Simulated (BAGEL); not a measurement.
# C2H4BN (SMILES CBC#N) at B3LYP/6-31G(d) (density fitting with qzvpp-jkfit, spherical functions)

Aim: the energy change on altering one bond length of C2H4BN at B3LYP/6-31G* (density fitting with qzvpp-jkfit, spherical functions), from 2 runs. 

The calculation is run with BAGEL 1.2.2.

6 further runs of the same task are left out: 3 that didn't finish, 3 set aside as unsound or not needed.

## 1. The system as given

The species is C2H4BN (8 atoms), meant as a singlet with charge 0. As SMILES, `CBC#N`. Geometry: relaxed at PBE0-D4/def2-TZVP.

Bond lengths: C1–B2 1.547 Å, B2–C3 1.537 Å, C3–N4 1.153 Å, C1–H5 1.098 Å, C1–H6 1.089 Å, C1–H7 1.098 Å, B2–H8 1.193 Å. Angles: C1–B2–C3 119.6°, B2–C3–N4 179.9°, C1–B2–H8 124.2°, C3–B2–H8 116.2°, B2–C1–H5 109.5°, B2–C1–H6 114.6°, B2–C1–H7 109.6°, H5–C1–H6 109.2°, H5–C1–H7 104.2°, H6–C1–H7 109.2°.

## 2. The energy at B3LYP/6-31G(d) (density fitting with qzvpp-jkfit, spherical functions)

job.json

```json
{ "bagel" : [

{
  "title" : "molecule",
  "basis" : "6-31gs.json",
  "df_basis" : "qzvpp-jkfit",
  "angstrom" : true,
  "geometry" : [
    { "atom" : "C", "xyz" : [   -0.712200,    0.690600,   -0.242100 ] },
    { "atom" : "B", "xyz" : [   -0.017500,   -0.507000,    0.447700 ] },
    { "atom" : "C", "xyz" : [    1.412700,   -0.893300,    0.039800 ] },
    { "atom" : "N", "xyz" : [    2.486100,   -1.185100,   -0.264600 ] },
    { "atom" : "H", "xyz" : [   -0.733800,    0.527300,   -1.327200 ] },
    { "atom" : "H", "xyz" : [   -1.722600,    0.892900,    0.109100 ] },
    { "atom" : "H", "xyz" : [   -0.099700,    1.592700,   -0.116800 ] },
    { "atom" : "H", "xyz" : [   -0.520700,   -1.175200,    1.298500 ] }
  ]
},
{ "title" : "ks", "xc_func" : "b3lyp" },
{ "title" : "print", "file" : "orbitals.molden", "orbitals" : true }

]}
```

The basis set 6-31G* is read from a file made from the Basis Set Exchange's data (not shown).

Run with:

```
$ BAGEL_NUM_THREADS=1 BAGEL job.json > job.out
```

What it wrote:

```text
* using 1 threads per process

  ===============================================================
  ===============================================================

  *** Geometry ***

  { "atom" : "C", "xyz" : [     -1.345863,      1.305045,     -0.457503 ] },
  { "atom" : "B", "xyz" : [     -0.033070,     -0.958091,      0.846030 ] },
  { "atom" : "C", "xyz" : [      2.669616,     -1.688092,      0.075211 ] },
  { "atom" : "N", "xyz" : [      4.698048,     -2.239514,     -0.500022 ] },
  { "atom" : "H", "xyz" : [     -1.386681,      0.996453,     -2.508045 ] },
  { "atom" : "H", "xyz" : [     -3.255242,      1.687336,      0.206169 ] },
  { "atom" : "H", "xyz" : [     -0.188406,      3.009767,     -0.220720 ] },
  { "atom" : "H", "xyz" : [     -0.983980,     -2.220806,      2.453809 ] },

  Number of auxiliary basis functions:      374

  Since a DF basis is specified, we compute 2- and 3-index integrals:
    o Being stored without compression. Storage requirement is 0.012 GB

  Number of basis functions:       64
  Number of electrons      :       28

    * METHOD: MOLECULE                             0.10

  *** Kohn-Sham DFT ***

    * Removing 14302 points whose weight is below 1.00e-10
    * Grid points: 104946

  === Nuclear Repulsion ===
    85.4298655156

       - DIIS with orbital gradients will be used.

  === KS iteration (b3lyp / 6-31gs.json) ===
      0       -124.25816286          0.13466634           0.19
      1       -112.91516965          0.16692605           0.18
      2       -105.06188420          0.15970491           0.18
      3       -140.61321483          0.18044417           0.20
      4       -156.86408551          0.06155462           0.19
      5       -157.73912030          0.04252143           0.18
      6       -157.63539586          0.04351179           0.18
      7       -158.09113811          0.02089845           0.18
      8       -158.18837484          0.00867732           0.18
      9       -158.20593556          0.00132349           0.18
     10       -158.20637908          0.00049788           0.18
     11       -158.20645491          0.00008349           0.18
     12       -158.20645683          0.00000701           0.18
     13       -158.20645684          0.00000143           0.18
     14       -158.20645684          0.00000102           0.18
     15       -158.20645684          0.00000042           0.18
     16       -158.20645684          0.00000029           0.18
     17       -158.20645684          0.00000004           0.18
     18       -158.20645684          0.00000003           0.18
     19       -158.20645684          0.00000000           0.19
    * SCF iteration converged.

    * Permanent dipole moment:
           (    1.126525,    -0.543854,    -0.110324) a.u.

    * METHOD: KS                                   4.03

    * METHOD: PRINT                                0.01

  ===============================================================
```

It took 4.5 s on 1 thread of Arm Neoverse V2, shared host; peak memory 0.31 GiB.

## 3. The distorted shape

job.json

```json
{ "bagel" : [

{
  "title" : "molecule",
  "basis" : "6-31gs.json",
  "df_basis" : "qzvpp-jkfit",
  "angstrom" : true,
  "geometry" : [
    { "atom" : "C", "xyz" : [      -0.694919,       0.821246,       0.626023 ] },
    { "atom" : "B", "xyz" : [      -0.000219,      -0.376354,       1.315823 ] },
    { "atom" : "C", "xyz" : [       1.429981,      -0.762654,       0.907923 ] },
    { "atom" : "N", "xyz" : [       2.503381,      -1.054454,       0.603523 ] },
    { "atom" : "H", "xyz" : [      -0.733800,       0.527300,      -1.327200 ] },
    { "atom" : "H", "xyz" : [      -1.705319,       1.023546,       0.977223 ] },
    { "atom" : "H", "xyz" : [      -0.082419,       1.723346,       0.751323 ] },
    { "atom" : "H", "xyz" : [      -0.503419,      -1.044554,       2.166623 ] }
  ]
},

{ "title" : "ks", "xc_func" : "b3lyp" },

{ "title" : "print", "file" : "orbitals.molden", "orbitals" : true }

]}
```

The basis set 6-31G* is read from a file made from the Basis Set Exchange's data (not shown).

Run with:

```
$ BAGEL_NUM_THREADS=1 BAGEL job.json > job.out
```

What it wrote:

```text
* using 1 threads per process

  ===============================================================
  ===============================================================

  *** Geometry ***

  { "atom" : "C", "xyz" : [     -1.313207,      1.551930,      1.183012 ] },
  { "atom" : "B", "xyz" : [     -0.000414,     -0.711206,      2.486545 ] },
  { "atom" : "C", "xyz" : [      2.702272,     -1.441207,      1.715726 ] },
  { "atom" : "N", "xyz" : [      4.730704,     -1.992629,      1.140493 ] },
  { "atom" : "H", "xyz" : [     -1.386681,      0.996453,     -2.508045 ] },
  { "atom" : "H", "xyz" : [     -3.222586,      1.934222,      1.846684 ] },
  { "atom" : "H", "xyz" : [     -0.155749,      3.256652,      1.419795 ] },
  { "atom" : "H", "xyz" : [     -0.951324,     -1.973921,      4.094324 ] },

  Number of auxiliary basis functions:      374

  Since a DF basis is specified, we compute 2- and 3-index integrals:
    o Being stored without compression. Storage requirement is 0.012 GB

  Number of basis functions:       64
  Number of electrons      :       28

    * METHOD: MOLECULE                             0.10

  *** Kohn-Sham DFT ***

    * Removing 13485 points whose weight is below 1.00e-10
    * Grid points: 105763

  === Nuclear Repulsion ===
    83.4157587749

       - DIIS with orbital gradients will be used.

  === KS iteration (b3lyp / 6-31gs.json) ===
      0       -124.75093602          0.13455988           0.18
      1       -116.08418966          0.14539715           0.18
      2       -106.19354888          0.15773821           0.18
      3       -145.69537710          0.16461727           0.18
      4       -157.36077460          0.05004132           0.18
      5       -157.30672908          0.05313970           0.18
      6       -158.05095219          0.01075285           0.18
      7       -158.05874854          0.00978507           0.18
      8       -158.07270058          0.00635800           0.18
      9       -158.08475009          0.00114844           0.18
     10       -158.08511611          0.00051335           0.18
     11       -158.08519710          0.00015781           0.18
     12       -158.08520614          0.00002900           0.18
     13       -158.08520633          0.00001299           0.18
     14       -158.08520637          0.00000463           0.18
     15       -158.08520637          0.00000349           0.18
     16       -158.08520637          0.00000132           0.18
     17       -158.08520637          0.00000053           0.18
     18       -158.08520637          0.00000012           0.18
     19       -158.08520637          0.00000005           0.18
     20       -158.08520637          0.00000001           0.18
     21       -158.08520637          0.00000001           0.18
    * SCF iteration converged.

    * Permanent dipole moment:
           (    1.156150,    -0.627152,    -0.302255) a.u.

    * METHOD: KS                                   4.37

    * METHOD: PRINT                                0.01

  ===============================================================
```

Run time: 4.8 s. Hardware: 1 thread of Arm Neoverse V2, shared host; peak memory 0.32 GiB.

## 4. Outcome

Level: B3LYP/6-31G* (density fitting with qzvpp-jkfit, spherical functions).

| quantity | value |
| --- | --- |
| first shape: total energy | -158.20646 Eh |
| first shape: dipole moment | 3.19 D |
| first shape: HOMO energy | -8.92 eV |
| first shape: LUMO energy | -2.58 eV |
| first shape: HOMO–LUMO gap | 6.34 eV |
| distorted shape: total energy | -158.08521 Eh |
| distorted shape: dipole moment | 3.43 D |
| distorted shape: HOMO energy | -8.47 eV |
| distorted shape: LUMO energy | -3.50 eV |
| distorted shape: HOMO–LUMO gap | 4.97 eV |
| energy change with the C1–H5 bond stretched from 1.098 to 1.976 Å | 3.299 eV |

In words: With the C1–H5 bond stretched from 1.098 to 1.976 Å the energy rises by 3.30 eV (76 kcal/mol). The first shape isn't relaxed at this level, so the change isn't measured from a minimum.
